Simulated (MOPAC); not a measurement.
# CH2F3Si (SMILES [CH2][Si](F)(F)F): MNDO

What is the vertical ionisation energy of CH2F3Si at MNDO? 

The results are computed with MOPAC 23.2.5.

17 further runs of the same task are left out: 17 set aside as unsound or not needed.

**1. Starting point**

The species is CH2F3Si (7 atoms), meant as a doublet with charge 0. SMILES: `[CH2][Si](F)(F)F`. Geometry: optimised at MNDO.

Bond lengths: C1–Si2 1.760 Å, Si2–F3 1.594 Å, Si2–F4 1.594 Å, Si2–F5 1.594 Å, C1–H6 1.084 Å, C1–H7 1.084 Å. Angles: C1–Si2–F3 114.0°, C1–Si2–F4 113.6°, C1–Si2–F5 113.9°, F3–Si2–F4 104.8°, F3–Si2–F5 104.7°, F4–Si2–F5 104.8°, Si2–C1–H6 123.5°, Si2–C1–H7 123.5°, H6–C1–H7 113.0°.

**2. The harmonic vibrations at MNDO**

File input.mop:

```
UHF FORCE CHARGE=0 THERMO DOUBLET MNDO THREADS=1 AUX(PRECISION=6)
CH2F3Si, MNDO
[CH2][Si](F)(F)F
C -0.683420 1 0.385254 1 0.761725 1
Si 0.422972 1 -0.239014 1 -0.456011 1
F 0.045499 1 0.177501 1 -1.947837 1
F 0.507498 1 -1.830793 1 -0.487004 1
F 1.930423 1 0.244966 1 -0.268867 1
H -1.735486 1 0.569800 1 0.576337 1
H -0.384467 1 0.621144 1 1.776783 1
```

Command:

```sh
$ mopac input.mop
```

input.out:

```text
MOPAC v23.2.5
MNDO CALCULATION RESULTS
[...]
           Empirical Formula: C H2 Si F3  =     7 atoms
      MOLECULAR POINT GROUP   :   Cs
[...]
 DIPOLE           X         Y         Z       TOTAL
 POINT-CHG.    -2.647     0.007     0.009     2.647
 HYBRID        -0.323    -0.001    -0.001     0.323
 SUM           -2.969     0.006     0.008     2.969
          GRADIENT NORM =   0.09888
[...]
          ZERO POINT ENERGY      22.248 KCAL/MOL
[...]
 FREQUENCY           135.72         C 1 -- H 6         +49.8% (283.3%)      0.0%
[...]
 FREQUENCY           248.49         C 1 -- Si2         +39.8% (212.6%)      0.0%
[...]
 FREQUENCY          1061.51         Si2 -- F 5         +34.7% ( 78.5%)     85.4%
[...]
 FREQUENCY          1422.70         C 1 -- H 6         +45.8% ( 61.2%)      2.8%
[...]
 FREQUENCY          3409.78         C 1 -- H 7         +49.5% ( 72.2%)     97.3%
[...]
 FREQUENCY          3437.00         C 1 -- H 6         +49.8% ( 69.6%)     96.8%
[...]
   TEMP. (K)   PARTITION FUNCTION   H.O.F.    ENTHALPY  HEAT CAPACITY ENTROPY
                                   KCAL/MOL   CAL/MOLE    CAL/K/MOL  CAL/K/MOL
 298.00  VIB.     0.8403D+01                  1904.7422    13.0984    10.6216
         ROT.     0.1119D+06                   888.2803     2.9808    26.0834
         INT.     0.9406D+06                  2793.0225    16.0792    36.7050
         TRA.     0.9539D+27                  1480.4672     4.9680    39.6890
         TOT.                     -268.128    4273.4897    21.0472    76.3941
 200.00  VIB.     0.2986D+01                   803.7414     9.2483     6.1925
         ROT.     0.6154D+05                   596.1613     2.9808    24.8947
[...]
           FORCE CONSTANT IN CARTESIAN COORDINATES (Millidynes/A)
    ATOM   CHEMICAL       X               Y               Z
   NUMBER   SYMBOL  FORCE CONSTANT  FORCE CONSTANT  FORCE CONSTANT
      1       C        8.321097        7.208228        3.504244
      2      Si        8.761576        9.526093        9.435148
      3       F        1.548918        6.045037        0.468034
      4       F        1.528041        1.878439        4.657220
      5       F        1.555882        1.856340        4.649768
      6       H        2.431461        3.587801        1.334274
      7       H        2.422733        3.607228        1.323575
[...]
 * JOB ENDED NORMALLY *
[...]
```

Wall time 0.08 s (1 thread of Intel Xeon 6975P-C (Granite Rapids), shared host).

**3. The singlet cation: the energy at MNDO**

File job.mop:

```
CHARGE=1 1SCF DISP MNDO AUX(PRECISION=6) THREADS=1
CH2F3Si, MNDO

C -0.683420 1 0.385254 1 0.761725 1
Si 0.422972 1 -0.239014 1 -0.456011 1
F 0.045499 1 0.177501 1 -1.947837 1
F 0.507498 1 -1.830793 1 -0.487004 1
F 1.930423 1 0.244966 1 -0.268867 1
H -1.735486 1 0.569800 1 0.576337 1
H -0.384467 1 0.621144 1 1.776783 1
```

Command:

```sh
$ mopac job.mop
```

job.out, cut to the lines that bear on the results:

```text
MOPAC v23.2.5
MNDO CALCULATION RESULTS
[...]
           Empirical Formula: C H2 Si F3  =     7 atoms
      MOLECULAR POINT GROUP   :   Cs
[...]
     SCF FIELD WAS ACHIEVED
[...]
                              SUM =        -14.90497 KCAL/MOL = FINAL HEAT OF FORMATION
          TOTAL ENERGY            =      -1676.93715 EV
          ELECTRONIC ENERGY       =      -3918.48060 EV
          CORE-CORE REPULSION     =       2241.54346 EV
          COSMO AREA              =        107.58 SQUARE ANGSTROMS
          COSMO VOLUME            =         94.06 CUBIC ANGSTROMS
          IONIZATION POTENTIAL    =         20.088073 EV
          HOMO LUMO ENERGIES (EV) =        -20.088-10.569
          NO. OF FILLED LEVELS    =         15
          MOLECULAR WEIGHT        =         99.1075         POINT GROUP:  Cs
[...]
                             CARTESIAN COORDINATES
   1    C       -0.683420000     0.385254000     0.761725000
   2   Si        0.422972000    -0.239014000    -0.456011000
   3    F        0.045499000     0.177501000    -1.947837000
   4    F        0.507498000    -1.830793000    -0.487004000
   5    F        1.930423000     0.244966000    -0.268867000
   6    H       -1.735486000     0.569800000     0.576337000
   7    H       -0.384467000     0.621144000     1.776783000
           Empirical Formula: C H2 Si F3  =     7 atoms
      MOLECULAR POINT GROUP   :   Cs
[...]
              NET ATOMIC CHARGES AND DIPOLE CONTRIBUTIONS
  ATOM NO.   TYPE          CHARGE      No. of ELECS.   s-Pop       p-Pop
    1          C           0.253388        3.7466     1.39696     2.34965
    2         Si           1.880985        2.1190     0.71813     1.40088
    3          F          -0.471059        7.4711     1.86536     5.60570
    4          F          -0.469043        7.4690     1.86570     5.60335
    5          F          -0.471107        7.4711     1.86537     5.60573
    6          H           0.138421        0.8616     0.86158
    7          H           0.138414        0.8616     0.86159
 DIPOLE           X         Y         Z       TOTAL
 POINT-CHG.    -6.395     3.610     7.036    10.170
 HYBRID        -0.553     0.311     0.609     0.879
 SUM           -6.948     3.920     7.645    11.049
[...]
 * JOB ENDED NORMALLY *
[...]
```

Wall time 0.02 s (1 thread of Intel Xeon 6975P-C (Granite Rapids), shared host).

**4. Outcome**

Level: MNDO.

| quantity | value |
| --- | --- |
| run 2, MNDO: heat of formation | -268.1 kcal/mol |
| run 2, MNDO: lowest harmonic wavenumber | 136 cm⁻¹ |
| run 2, MNDO: highest harmonic wavenumber | 3437 cm⁻¹ |
| run 2, MNDO: zero-point energy | 93.1 kJ/mol |
| singlet cation: total energy | -61.62630 Eh |
| singlet cation: HOMO energy | -20.09 eV |
| singlet cation: LUMO energy | -10.57 eV |
| singlet cation: HOMO–LUMO gap | 9.52 eV |
| singlet cation: heat of formation | -14.9 kcal/mol |
| vertical ionisation energy (to the singlet cation) | 10.981 eV |

**Reading.** Removing an electron at fixed nuclei costs 10.98 eV (253 kcal/mol). Only the singlet of the ionised species was computed; a triplet could lie lower. All 15 modes (run 2, MNDO) are real, so the shape is a minimum at this level.
